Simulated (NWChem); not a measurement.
```tsv
	SMILES	formula	geometry optimised at
A	OCCO	C2H6O2	PBE0/def2-SVP
B	B(Br)(Br)Br	BBr3	PBE0/def2-SVP
C	FSF	SF2	PBE0/def2-SVP
D	Br	HBr	PBE0/def2-SVP
```

Q: Rank by dipole moment, lowest first, as NWChem gives it at CAM-B3LYP/def2-TZVPD. Flexible species stand in one conformer each, which need not be the lowest.

A: B (0.00 D), D (0.88 D), C (1.19 D), A (2.64 D)
